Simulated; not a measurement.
# CsGe3Cl: from a guess to a relaxed structure, part 2 of 3

The task: take a trial cell of CsGe3Cl to zero force and stress.

DFT PBE, scalar-relativistic, plane waves, PAW.

### 3 A loose first relaxation

Edit input.yaml of step 2 so:

```diff
@@ -24 +24,6 @@
   eigenvalues: true
+relax:
+  adjacent_minimum: "off"
+  f_tol: 0.04
+  max_steps: 70
+  cell: { stress_tol: 0.4 }
```

Started as:

```sh
dft run input.yaml --threads 1 --pin off --max-ram 2048MiB --backend cpu --events-out ev --progress --plain --runs-dir out
```

The program printed:

```text
Warning: RAYON_NUM_THREADS=1 ignored (pool sized by the plan → 1); use --threads N
Engine: dft, x86_64-unknown-linux-gnu
Pseudopotentials: kind: paw
Pseudopotential: Cs, paw, valence charge 9, recommended cutoff 420 eV (normal), Cs.paw
Pseudopotential: Ge, paw, valence charge 14, recommended cutoff 420 eV (normal), Ge.paw
Pseudopotential: Cl, paw, valence charge 7, recommended cutoff 420 eV (normal), Cl.paw
Functional definition: PBE
  parameter kappa = 0.804
  parameter beta = 0.06672455060314922
  exchange = pbe_x(kappa = kappa, mu = beta*pi^2/3)
  correlation = pbe_c(beta = beta)
Crystal: 5 atoms, lattice volume = 157.010 Å³
Basis set: ecut = 420 eV, 3067 PW (Γ), exchange–correlation on 80×80×80 points (8 copies of the dense FFT grid, shifted against one another)
Bands: 35, of which v1, the nominal top of the filled ones, is band 29 counted from 1 (28 counted from 0)
Symmetry: 12 space group operations
Space group: R-3m (ITA 166), of the structure as read, at distance tolerance 5.4e-5 Å
k-points: 6 of 27
Non-local potential: Cs, projectors of the file, l = 0: 3, l = 1: 2, l = 2: 2, l = 3: 2
Non-local potential: Ge, projectors of the file, l = 0: 2, l = 1: 2, l = 2: 3, l = 3: 1
Non-local potential: Cl, projectors of the file, l = 0: 2, l = 1: 2, l = 2: 2
PAW form: soft (Blöchl's): semilocal exchange-correlation on the pseudo side does not see the compensation charge
PAW one-centre angular grid: Cs, 194 points (default); XC on 64 Gauss nodes
PAW one-centre angular grid: Ge, 590 points (default); XC on 64 Gauss nodes
PAW one-centre angular grid: Cl, 110 points (default); XC on 64 Gauss nodes
Initial density: superposition of atomic densities (neutral atoms: chi_scale 0, normalization atom), corrected by the library's trained network
Initial wavefunctions: pseudopotential atomic-orbital guess
Functional: x = pbe(κ = 0.804, μ = 0.2195149727645171), c = pbe(β = 0.06672455060314922)
SCF iter   1: F=—  HF=-19628.189370 eV  |F-HF|=—  |Δ(HF+E_count)|=         —  Δρ=1.10e-2  dr2=5.34e-1  ethr=1.77e-3  ⟨swp⟩=7.5  Hψ=896  notcnv=0
preconditioner: auto → LDOS  [metal: Δε(μ)=0.167 eV  Ē_g=7.606 eV  σ=0.100 eV  W_gap=0.50  n_scr=26 (ndim 8)  ℏωp=15.1 eV  f_vac=0.081  D(μ)=10.64/eV (n_scr^D=100)  β→1.0]
SCF iter   2: F=—  HF=-19628.047299 eV  |F-HF|=—  |Δ(HF+E_count)|=   1.42e-1  Δρ=7.46e-3  dr2=1.49e-1  ethr=9.21e-4  ⟨swp⟩=2.0  Hψ=291  notcnv=0  defer=5
SCF iter   3: F=—  HF=-19628.050282 eV  |F-HF|=—  |Δ(HF+E_count)|=   2.98e-3  Δρ=4.89e-3  dr2=8.45e-2  ethr=2.58e-4  ⟨swp⟩=2.0  Hψ=254  notcnv=0  defer=5
SCF iter   4: F=—  HF=-19628.036606 eV  |F-HF|=—  |Δ(HF+E_count)|=   1.37e-2  Δρ=2.46e-3  dr2=1.41e-2  ethr=1.46e-4  ⟨swp⟩=2.2  Hψ=299  notcnv=0  defer=5
SCF iter   5: F=—  HF=-19628.036564 eV  |F-HF|=—  |Δ(HF+E_count)|=   4.13e-5  Δρ=1.54e-3  dr2=4.99e-3  ethr=2.43e-5  ⟨swp⟩=2.0  Hψ=372  notcnv=0  defer=5
SCF iter   6: F=—  HF=-19628.034063 eV  |F-HF|=—  |Δ(HF+E_count)|=   2.50e-3  Δρ=4.85e-4  dr2=5.00e-4  ethr=8.60e-6  ⟨swp⟩=2.0  Hψ=381  notcnv=0  defer=5
SCF iter   7: F=—  HF=-19628.034130 eV  |F-HF|=—  |Δ(HF+E_count)|=   6.69e-5  Δρ=1.23e-4  dr2=3.59e-5  ethr=8.62e-7  ⟨swp⟩=2.0  Hψ=379  notcnv=0  defer=5
SCF iter   8: F=—  HF=-19628.034097 eV  |F-HF|=—  |Δ(HF+E_count)|=   3.25e-5  Δρ=2.89e-5  dr2=1.80e-6  ethr=6.20e-8  ⟨swp⟩=3.0  Hψ=391  notcnv=0  defer=5
SCF iter   9: F=-19628.034100 eV  HF=-19628.034100 eV  |F-HF|=5.84e-8  |Δ(HF+E_count)|=   3.08e-6  Δρ=4.44e-6  dr2=2.60e-8  ethr=1.72e-10  ⟨swp⟩=5.7  Hψ=1026  notcnv=0
SCF 1 converged in 9 iterations: F = -19628.034100 eV  dr2 = 2.60e-8
relax step   1: F+E_penalty+E_count = -19628.03410034 eV  Δ(F+E_penalty+E_count) = +0.000e0 eV  max|allowed force component| = 4.377e-29 eV/Å  Δτ_max = 0.0000 Å  P = +5.518 GPa  Ω = 157.010 Å³  (9 SCF iters, dr2 threshold 1.00e-7 eV, accepted)
Crystal: 5 atoms, lattice volume = 163.952 Å³
Basis set: ecut = 420 eV, 3249 PW (Γ), exchange–correlation on 80×80×80 points (8 copies of the dense FFT grid, shifted against one another)
Initial density: handed on by an earlier stage of this run
Initial wavefunctions: those handed on with the density
iter 1 solved again at ethr=3.60e-5 eV; its pass at ethr=3.10e-3 eV (dr2=2.09e-2 eV) is discarded
SCF iter   1: F=—  HF=-19628.822715 eV  |F-HF|=—  |Δ(HF+E_count)|=         —  Δρ=2.74e-3  dr2=2.11e-2  ethr=3.60e-5  ⟨swp⟩=2.0  Hψ=1114  notcnv=0
preconditioner: auto → LDOS  [metal: Δε(μ)=0.044 eV  Ē_g=7.558 eV  σ=0.100 eV  W_gap=0.24  n_scr=32 (ndim 8)  ℏωp=14.8 eV  f_vac=0.121  D(μ)=12.44/eV (n_scr^D=142)  β→1.0]
SCF iter   2: F=—  HF=-19628.816977 eV  |F-HF|=—  |Δ(HF+E_count)|=   5.74e-3  Δρ=1.28e-3  dr2=3.42e-3  ethr=3.60e-5  ⟨swp⟩=2.2  Hψ=278  notcnv=0
SCF iter   3: F=—  HF=-19628.817876 eV  |F-HF|=—  |Δ(HF+E_count)|=   8.99e-4  Δρ=6.98e-4  dr2=1.67e-3  ethr=5.90e-6  ⟨swp⟩=2.3  Hψ=401  notcnv=0
SCF iter   4: F=—  HF=-19628.817742 eV  |F-HF|=—  |Δ(HF+E_count)|=   1.34e-4  Δρ=5.19e-4  dr2=5.40e-4  ethr=2.89e-6  ⟨swp⟩=2.0  Hψ=384  notcnv=0
SCF iter   5: F=—  HF=-19628.817581 eV  |F-HF|=—  |Δ(HF+E_count)|=   1.61e-4  Δρ=3.03e-4  dr2=2.80e-4  ethr=9.32e-7  ⟨swp⟩=2.0  Hψ=300  notcnv=0
SCF iter   6: F=—  HF=-19628.817454 eV  |F-HF|=—  |Δ(HF+E_count)|=   1.27e-4  Δρ=1.61e-4  dr2=8.15e-5  ethr=4.82e-7  ⟨swp⟩=3.0  Hψ=417  notcnv=0
SCF iter   7: F=—  HF=-19628.817454 eV  |F-HF|=—  |Δ(HF+E_count)|=   7.34e-7  Δρ=2.99e-5  dr2=4.98e-6  ethr=1.41e-7  ⟨swp⟩=2.0  Hψ=291  notcnv=0
SCF iter   8: F=-19628.817453 eV  HF=-19628.817453 eV  |F-HF|=5.39e-8  |Δ(HF+E_count)|=   4.43e-7  Δρ=1.03e-5  dr2=2.67e-7  ethr=8.62e-10  ⟨swp⟩=4.0  Hψ=926  notcnv=0
SCF 2 converged in 8 iterations: F = -19628.817453 eV  dr2 = 2.67e-7
relax step   2: F+E_penalty+E_count = -19628.81745319 eV  Δ(F+E_penalty+E_count) = -7.834e-1 eV  max|allowed force component| = 1.210e-28 eV/Å  Δτ_max = 0.0000 Å  P = +4.293 GPa  Ω = 163.952 Å³  energy of the carried Pulay correction = -4.760e-4 eV  (8 SCF iters, dr2 threshold 5.00e-7 eV, accepted)
Crystal: 5 atoms, lattice volume = 168.960 Å³
Basis set: ecut = 420 eV, 3315 PW (Γ), exchange–correlation on 80×80×80 points (8 copies of the dense FFT grid, shifted against one another)
iter 1 solved again at ethr=4.01e-5 eV; its pass at ethr=3.10e-3 eV (dr2=2.32e-2 eV) is discarded
SCF iter   1: F=—  HF=-19629.591048 eV  |F-HF|=—  |Δ(HF+E_count)|=         —  Δρ=2.83e-3  dr2=2.27e-2  ethr=4.01e-5  ⟨swp⟩=2.0  Hψ=1103  notcnv=0
preconditioner: auto → LDOS  [metal: Δε(μ)=0.066 eV  Ē_g=7.545 eV  σ=0.100 eV  W_gap=0.35  n_scr=32 (ndim 8)  ℏωp=14.6 eV  f_vac=0.138  D(μ)=8.52/eV (n_scr^D=76)  β→1.0]
SCF iter   2: F=—  HF=-19629.585194 eV  |F-HF|=—  |Δ(HF+E_count)|=   5.85e-3  Δρ=1.07e-3  dr2=2.25e-3  ethr=3.91e-5  ⟨swp⟩=2.0  Hψ=286  notcnv=0
SCF iter   3: F=—  HF=-19629.585897 eV  |F-HF|=—  |Δ(HF+E_count)|=   7.02e-4  Δρ=4.66e-4  dr2=8.49e-4  ethr=3.88e-6  ⟨swp⟩=2.0  Hψ=354  notcnv=0
SCF iter   4: F=—  HF=-19629.585858 eV  |F-HF|=—  |Δ(HF+E_count)|=   3.82e-5  Δρ=3.35e-4  dr2=1.25e-4  ethr=1.46e-6  ⟨swp⟩=2.0  Hψ=384  notcnv=0
SCF iter   5: F=—  HF=-19629.585661 eV  |F-HF|=—  |Δ(HF+E_count)|=   1.97e-4  Δρ=1.25e-4  dr2=3.98e-5  ethr=2.16e-7  ⟨swp⟩=2.0  Hψ=382  notcnv=0
SCF iter   6: F=—  HF=-19629.585664 eV  |F-HF|=—  |Δ(HF+E_count)|=   3.04e-6  Δρ=5.41e-5  dr2=9.67e-6  ethr=6.87e-8  ⟨swp⟩=2.3  Hψ=315  notcnv=0
SCF iter   7: F=—  HF=-19629.585664 eV  |F-HF|=—  |Δ(HF+E_count)|=   7.41e-7  Δρ=1.23e-5  dr2=5.80e-7  ethr=1.67e-8  ⟨swp⟩=2.0  Hψ=293  notcnv=0
SCF iter   8: F=-19629.585664 eV  HF=-19629.585664 eV  |F-HF|=3.09e-9  |Δ(HF+E_count)|=   6.10e-8  Δρ=2.95e-6  dr2=1.84e-8  ethr=8.62e-10  ⟨swp⟩=5.2  Hψ=824  notcnv=0
SCF 3 converged in 8 iterations: F = -19629.585664 eV  dr2 = 1.84e-8
relax step   3: F+E_penalty+E_count = -19629.58566367 eV  Δ(F+E_penalty+E_count) = -7.682e-1 eV  max|allowed force component| = 3.876e-29 eV/Å  Δτ_max = 0.0000 Å  P = +3.465 GPa  Ω = 168.960 Å³  energy of the carried Pulay correction = -8.088e-4 eV  (8 SCF iters, dr2 threshold 5.00e-7 eV, accepted)
[... from here on, the SCF cycles and remarks between the steps are left out ...]
relax step   4: F+E_penalty+E_count = -19630.36050649 eV  Δ(F+E_penalty+E_count) = -7.748e-1 eV  max|allowed force component| = 9.032e-29 eV/Å  Δτ_max = 0.0000 Å  P = +2.709 GPa  Ω = 169.815 Å³  energy of the carried Pulay correction = -8.698e-4 eV  (7 SCF iters, dr2 threshold 5.00e-7 eV, accepted)
relax step   5: F+E_penalty+E_count = -19630.99435265 eV  Δ(F+E_penalty+E_count) = -6.338e-1 eV  max|allowed force component| = 3.371e-29 eV/Å  Δτ_max = 0.0000 Å  P = +1.858 GPa  Ω = 171.217 Å³  energy of the carried Pulay correction = -9.652e-4 eV  (7 SCF iters, dr2 threshold 5.00e-7 eV, accepted)
relax step   6: F+E_penalty+E_count = -19631.52987172 eV  Δ(F+E_penalty+E_count) = -5.355e-1 eV  max|allowed force component| = 3.153e-28 eV/Å  Δτ_max = 0.0000 Å  P = +1.241 GPa  Ω = 170.838 Å³  energy of the carried Pulay correction = -9.473e-4 eV  (8 SCF iters, dr2 threshold 5.00e-7 eV, accepted)
relax step   7: F+E_penalty+E_count = -19631.94962197 eV  Δ(F+E_penalty+E_count) = -4.198e-1 eV  max|allowed force component| = 1.599e-28 eV/Å  Δτ_max = 0.0000 Å  P = +0.730 GPa  Ω = 168.854 Å³  energy of the carried Pulay correction = -8.267e-4 eV  (7 SCF iters, dr2 threshold 5.00e-7 eV, accepted)
relax step   8: F+E_penalty+E_count = -19632.21455367 eV  Δ(F+E_penalty+E_count) = -2.649e-1 eV  max|allowed force component| = 1.277e-28 eV/Å  Δτ_max = 0.0000 Å  P = +0.613 GPa  Ω = 164.664 Å³  energy of the carried Pulay correction = -5.600e-4 eV  (6 SCF iters, dr2 threshold 5.00e-7 eV, accepted)
relax step   9: F+E_penalty+E_count = -19632.24951336 eV  Δ(F+E_penalty+E_count) = -3.496e-2 eV  max|allowed force component| = 3.660e-29 eV/Å  Δτ_max = 0.0000 Å  P = -0.480 GPa  Ω = 165.950 Å³  energy of the carried Pulay correction = -6.496e-4 eV  (5 SCF iters, dr2 threshold 5.00e-7 eV, accepted)
relax step  10: F+E_penalty+E_count = -19632.25235799 eV  Δ(F+E_penalty+E_count) = -2.845e-3 eV  max|allowed force component| = 4.523e-29 eV/Å  Δτ_max = 0.0000 Å  P = +0.185 GPa  Ω = 163.869 Å³  energy of the carried Pulay correction = -5.113e-4 eV  (5 SCF iters, dr2 threshold 5.00e-7 eV, accepted)
relax step  11: F+E_penalty+E_count = -19632.84413328 eV  Δ(F+E_penalty+E_count) = -5.918e-1 eV  max|allowed force component| = 3.492e-29 eV/Å  Δτ_max = 0.0000 Å  P = +3.676 GPa  Ω = 163.869 Å³  stress off target by 9.68e0 GPa  SCF on the basis re-selected at this cell (its energy is not comparable with the rows above)  (8 SCF iters)
relax step  12: F+E_penalty+E_count = -19633.17559468 eV  Δ(F+E_penalty+E_count) = -3.315e-1 eV  max|allowed force component| = 3.871e-29 eV/Å  Δτ_max = 0.0000 Å  P = +3.266 GPa  Ω = 167.902 Å³  energy of the carried Pulay correction = -3.166e-4 eV  (6 SCF iters, dr2 threshold 5.00e-7 eV, accepted)
relax step  13: F+E_penalty+E_count = -19633.45382645 eV  Δ(F+E_penalty+E_count) = -2.782e-1 eV  max|allowed force component| = 6.185e-29 eV/Å  Δτ_max = 0.0000 Å  P = +2.320 GPa  Ω = 174.184 Å³  energy of the carried Pulay correction = -1.063e-3 eV  (6 SCF iters, dr2 threshold 5.00e-7 eV, accepted)
relax step  14: F+E_penalty+E_count = -19633.66195194 eV  Δ(F+E_penalty+E_count) = -2.081e-1 eV  max|allowed force component| = 3.734e-29 eV/Å  Δτ_max = 0.0000 Å  P = +1.660 GPa  Ω = 179.459 Å³  energy of the carried Pulay correction = -1.907e-3 eV  (6 SCF iters, dr2 threshold 5.00e-7 eV, accepted)
relax step  15: F+E_penalty+E_count = -19633.80721834 eV  Δ(F+E_penalty+E_count) = -1.453e-1 eV  max|allowed force component| = 2.019e-29 eV/Å  Δτ_max = 0.0000 Å  P = +1.082 GPa  Ω = 184.580 Å³  energy of the carried Pulay correction = -2.698e-3 eV  (6 SCF iters, dr2 threshold 5.00e-7 eV, accepted)
relax step  16: F+E_penalty+E_count = -19633.89344111 eV  Δ(F+E_penalty+E_count) = -8.622e-2 eV  max|allowed force component| = 3.240e-28 eV/Å  Δτ_max = 0.0000 Å  P = +0.542 GPa  Ω = 189.592 Å³  energy of the carried Pulay correction = -3.438e-3 eV  (7 SCF iters, dr2 threshold 5.00e-7 eV, accepted)
relax step  17: F+E_penalty+E_count = -19633.92021368 eV  Δ(F+E_penalty+E_count) = -2.677e-2 eV  max|allowed force component| = 2.693e-29 eV/Å  Δτ_max = 0.0000 Å  P = -0.012 GPa  Ω = 194.568 Å³  energy of the carried Pulay correction = -4.140e-3 eV  (7 SCF iters, dr2 threshold 5.00e-7 eV, accepted)
relax step  18: F+E_penalty+E_count = -19633.99103860 eV  Δ(F+E_penalty+E_count) = -7.082e-2 eV  max|allowed force component| = 3.366e-29 eV/Å  Δτ_max = 0.0000 Å  P = +0.527 GPa  Ω = 194.568 Å³  stress off target by 1.35e0 GPa  SCF on the basis re-selected at this cell (its energy is not comparable with the rows above)  (9 SCF iters)
relax step  19: F+E_penalty+E_count = -19634.01618784 eV  Δ(F+E_penalty+E_count) = -2.515e-2 eV  max|allowed force component| = 1.919e-28 eV/Å  Δτ_max = 0.0000 Å  P = +0.319 GPa  Ω = 198.430 Å³  energy of the carried Pulay correction = -2.290e-4 eV  (7 SCF iters, dr2 threshold 5.00e-7 eV, accepted)
relax step  20: F+E_penalty+E_count = -19634.02680913 eV  Δ(F+E_penalty+E_count) = -1.062e-2 eV  max|allowed force component| = 7.910e-29 eV/Å  Δτ_max = 0.0000 Å  P = +0.030 GPa  Ω = 203.549 Å³  energy of the carried Pulay correction = -6.505e-4 eV  (7 SCF iters, dr2 threshold 5.00e-7 eV, accepted)
Basis set: ecut = 420 eV, 3971 PW (Γ), exchange–correlation on 108×108×108 points (8 copies of the dense FFT grid, shifted against one another)
iter 1 solved again at ethr=1.04e-6 eV; its pass at ethr=3.10e-3 eV (dr2=6.04e-4 eV) is discarded
SCF iter   1: F=—  HF=-19633.987477 eV  |F-HF|=—  |Δ(HF+E_count)|=         —  Δρ=9.37e-4  dr2=6.38e-4  ethr=1.04e-6  ⟨swp⟩=3.2  Hψ=1377  notcnv=0
preconditioner: auto → LDOS  [metal: Δε(μ)=0.066 eV  Ē_g=7.545 eV  σ=0.100 eV  W_gap=0.34  n_scr=34 (ndim 8)  ℏωp=12.8 eV  f_vac=0.258  D(μ)=10.31/eV (n_scr^D=96)  β→1.0]
SCF iter   2: F=—  HF=-19634.027151 eV  |F-HF|=—  |Δ(HF+E_count)|=   3.97e-2  Δρ=1.72e-4  dr2=2.38e-4  ethr=1.04e-6  ⟨swp⟩=3.2  Hψ=370  notcnv=0
SCF iter   3: F=—  HF=-19634.026104 eV  |F-HF|=—  |Δ(HF+E_count)|=   1.05e-3  Δρ=1.02e-4  dr2=7.41e-5  ethr=4.10e-7  ⟨swp⟩=2.0  Hψ=261  notcnv=0
SCF iter   4: F=—  HF=-19634.027165 eV  |F-HF|=—  |Δ(HF+E_count)|=   1.06e-3  Δρ=5.13e-5  dr2=2.02e-5  ethr=1.28e-7  ⟨swp⟩=2.0  Hψ=280  notcnv=0
SCF iter   5: F=—  HF=-19634.027324 eV  |F-HF|=—  |Δ(HF+E_count)|=   1.59e-4  Δρ=1.37e-5  dr2=2.54e-6  ethr=3.49e-8  ⟨swp⟩=2.0  Hψ=265  notcnv=0
SCF iter   6: F=—  HF=-19634.027380 eV  |F-HF|=—  |Δ(HF+E_count)|=   5.55e-5  Δρ=9.93e-6  dr2=1.15e-6  ethr=4.38e-9  ⟨swp⟩=2.0  Hψ=229  notcnv=0
SCF iter   7: F=—  HF=-19634.027380 eV  |F-HF|=—  |Δ(HF+E_count)|=   3.73e-7  Δρ=3.91e-6  dr2=1.62e-7  ethr=1.98e-9  ⟨swp⟩=2.0  Hψ=280  notcnv=0
SCF iter   8: F=—  HF=-19634.027380 eV  |F-HF|=—  |Δ(HF+E_count)|=   5.07e-8  Δρ=1.96e-6  dr2=1.20e-8  ethr=2.79e-10  ⟨swp⟩=3.0  Hψ=393  notcnv=0
SCF iter   9: F=—  HF=-19634.027380 eV  |F-HF|=—  |Δ(HF+E_count)|=   3.41e-9  Δρ=9.56e-7  dr2=9.07e-9  ethr=5.52e-12  ⟨swp⟩=6.7  Hψ=825  notcnv=0
SCF iter  10: F=-19634.027380 eV  HF=-19634.027380 eV  |F-HF|=2.51e-10  |Δ(HF+E_count)|=   1.50e-9  Δρ=2.22e-7  dr2=5.24e-10  ethr=5.52e-12  ⟨swp⟩=3.0  Hψ=734  notcnv=0
SCF 21 converged in 10 iterations: F = -19634.027380 eV  dr2 = 5.24e-10
relax step  21: F+E_penalty+E_count = -19634.02737998 eV  Δ(F+E_penalty+E_count) = -5.709e-4 eV  max|allowed force component| = 5.890e-29 eV/Å  Δτ_max = 0.0000 Å  P = +0.026 GPa  Ω = 203.549 Å³  stress off target by 9.21e-2 GPa  SCF on the basis re-selected at this cell (its energy is not comparable with the rows above)  (10 SCF iters)
basis re-selected at this cell: Δ(F+E_penalty+E_count) = -5.709e-4 eV, ΔP = -0.004 GPa vs the last step (what re-selecting the basis moved, of the pressure what is left beyond the Pulay correction that the steps carried, after the strain that the cell walked since its last selection, with what the two solves' SCF thresholds leave and, on support functions, any second-order correction that the steps lacked; it is no measure of the basis error at this ecutwfc). The dense FFT grid was sized anew with the basis: this SCF ran on 54×54×54 points, the steps before it on 50×50×50, so part of this shift can come from that change (see relax.cell in the input reference). This SCF's stress stands 9.21e-2 GPa from its target on what of the cell is left free (relax.cell.stress_tol is 4.00e-1 GPa) and its largest allowed force component is 5.89e-29 eV/Å (relax.f_tol is 4.00e-2 eV/Å): within both
SCF converged after 10 iterations
Free energy (F): -19634.027380 eV
Harris-Foulkes:  -19634.027380 eV  (|F-HF|=2.51e-10)
Internal energy: -19633.976171 eV  (E = F + TS)
E sigma→0 (E₀):  -19634.001775 eV
Entropy (-TS):   -0.051209 eV (-10.242 meV/atom)
Fermi energy:    4.288735 eV
--- Per-component energies (eV) ---
  E_band       = -709.146639
  E_kinetic    = 629.837943
  E_local      = -11013.927946  (includes V_loc(G=0)·N_el)
  E_nonlocal   = 1301.113413
  E_hartree    = 4870.854181
  E_xc         = -504.939145
  E_vxc        = -437.298005  (∫ρ·V_xc dr)
  E_paw        = -11771.383545  (= ΣΔE_a)
  E_vpaw       = -930.583088  (= ΣTr[D̂ρ^β])
  E_aug_tail   = 0.000954  (compensation charges beyond the density's cutoff)
  E_ewald      = -3145.532026
  E_smearing   = -0.051209  (= −TS)
  E_closure    = -0.000000  (closes the sum)
  Σ components = -19634.027380   (vs F -19634.027380, Δ=0.00e0)
--- Forces (eV/Å), atoms counted from 1 ---
  atom   1  Cs     0.00000000    -0.00000000     0.00000000
  atom   2  Ge    -0.00000000     0.00000000    -0.00000000
  atom   3  Ge     0.00000000     0.00000000     0.00000000
  atom   4  Ge     0.00000000     0.00000000    -0.00000000
  atom   5  Cl     0.00000000     0.00000000    -0.00000000
  max |Σ_I F_I| component: 2.10e-28 eV/Å
--- Stress (GPa, compression-positive) ---
       -0.007670       0.000000      -0.000000
        0.000000      -0.007670      -0.000000
       -0.000000      -0.000000       0.092099
  P = ⅓ Tr σ = 0.0256 GPa (0.256 kbar)
--- Band table (eV; the first three rows and the last of 6) ---
  k-point 0: bands = ["-20.4888", "-20.4791", "-20.4791", "-20.4553", "-20.4553", "-20.4417", "-20.4417", "-20.4361", "-20.4158", "-20.3790", "-20.3443", "-20.3330", "-20.3330", "-20.3108", "-20.3108", "-18.6109", "-11.8064", "-5.4767", "-5.4767", "-5.4200", "-5.4093", "-1.8986", "-1.8986", "-1.4241", "-1.4241", "0.0135", "0.5262", "3.1432", "5.0861", "5.7061", "5.7061", "5.7476", "5.7476", "7.4637", "7.4637"]
  k-point 1: bands = ["-20.4797", "-20.4747", "-20.4605", "-20.4591", "-20.4531", "-20.4452", "-20.4407", "-20.4297", "-20.3946", "-20.3703", "-20.3691", "-20.3444", "-20.3351", "-20.3336", "-20.3130", "-18.6098", "-11.7725", "-5.5606", "-5.4858", "-5.4848", "-5.3408", "-3.4478", "-2.7968", "0.0736", "0.1364", "0.1578", "2.5958", "3.0836", "4.1735", "4.3537", "5.3096", "5.4475", "6.0158", "7.3165", "7.7237"]
  k-point 2: bands = ["-20.4797", "-20.4747", "-20.4605", "-20.4591", "-20.4531", "-20.4452", "-20.4407", "-20.4297", "-20.3946", "-20.3703", "-20.3690", "-20.3445", "-20.3351", "-20.3336", "-20.3130", "-18.6098", "-11.7725", "-5.7770", "-5.5088", "-5.4936", "-5.0123", "-3.5271", "-2.7690", "0.0815", "0.1418", "0.1626", "2.5409", "2.7878", "4.2819", "4.5044", "5.0665", "5.3335", "6.3448", "7.5131", "7.7971"]
  k-point 5: bands = ["-20.4797", "-20.4747", "-20.4605", "-20.4591", "-20.4531", "-20.4452", "-20.4407", "-20.4297", "-20.3946", "-20.3703", "-20.3690", "-20.3445", "-20.3351", "-20.3336", "-20.3130", "-18.6099", "-11.7727", "-5.8411", "-5.5252", "-5.4921", "-4.9044", "-3.5089", "-2.7752", "0.0638", "0.1092", "0.1672", "2.5539", "2.6948", "4.2144", "4.3513", "5.0717", "5.3220", "6.7542", "7.4602", "7.7603"]
--- Relaxed structure (18 steps of the walk, 18 accepted, 3 SCFs on fresh bases) ---
  F+E_penalty+E_count = -19634.02737998 eV   max|allowed force component| = 5.890e-29 eV/Å   (the final SCF, on the basis selected at the relaxed cell)
  cell:  # Å, volume = 203.5492 Å³
    - [2.9059455519665276, 1.6777484466782702, 6.958311884491443]
    - [-2.9059455519665267, 1.6777484466782702, 6.958311884491443]
    - [3.092374269970291e-16, -3.3554968933565408, 6.958311884491443]
  atoms:
    - { symbol: Cs, position: [0.5, 0.4999999999999999, 0.5] }
    - { symbol: Ge, position: [0.5, 0.5, 0.0] }
    - { symbol: Ge, position: [0.0, 0.49999999999999994, 0.5] }
    - { symbol: Ge, position: [0.5, -5.551115123125783e-17, 0.5] }
    - { symbol: Cl, position: [2.548165068823968e-35, -1.3108116520459066e-35, -8.885534571670248e-35] }
```

It took 88 s on 1 thread of Intel Xeon Platinum 8259CL at 2.50GHz (Skylake/Cascade Lake), shared host; peak memory 0.57 GiB.

The steps of the relaxation:

```csv
step,energy from step 1 (eV/cell),largest force component (eV/Å),pressure (GPa),volume (Å³)
1,0.0000,0.0000,5.52,157.01
2,-0.7834,0.0000,4.29,163.95
3,-1.5516,0.0000,3.47,168.96
4,-2.3264,0.0000,2.71,169.81
5,-2.9603,0.0000,1.86,171.22
6,-3.4958,0.0000,1.24,170.84
7,-3.9155,0.0000,0.73,168.85
8,-4.1805,0.0000,0.61,164.66
9,-4.2154,0.0000,-0.48,165.95
10,-4.2183,0.0000,0.18,163.87
11,-4.8100,0.0000,3.68,163.87
12,-5.1415,0.0000,3.27,167.90
13,-5.4197,0.0000,2.32,174.18
14,-5.6279,0.0000,1.66,179.46
15,-5.7731,0.0000,1.08,184.58
16,-5.8593,0.0000,0.54,189.59
17,-5.8861,0.0000,-0.01,194.57
18,-5.9569,0.0000,0.53,194.57
19,-5.9821,0.0000,0.32,198.43
20,-5.9927,0.0000,0.03,203.55
21,-5.9933,0.0000,0.03,203.55
```

Step 1 is the start. Steps 11, 18, 21 each repeat the geometry before them on a plane-wave basis chosen anew, so the energy can jump there without any move.

Lengths and angles in the start's conventional setting:

|  | before | after | change |
| --- | --- | --- | --- |
| a (Å) | 6.733 | 5.812 | -13.7 % |
| b (Å) | 6.733 | 5.812 | -13.7 % |
| c (Å) | 11.997 | 20.875 | +74.0 % |
| volume (Å³/atom) | 31.40 | 40.71 | +29.6 % |
| shortest distance (Å) | 2.789 | 2.906 | +4.2 % |
| space group (0.01 Å) | R-3m | R-3m | same |

Forces and stress were held to the start's 12 operations: a distortion of lower symmetry was not tested.

[end of part 2 of 3]
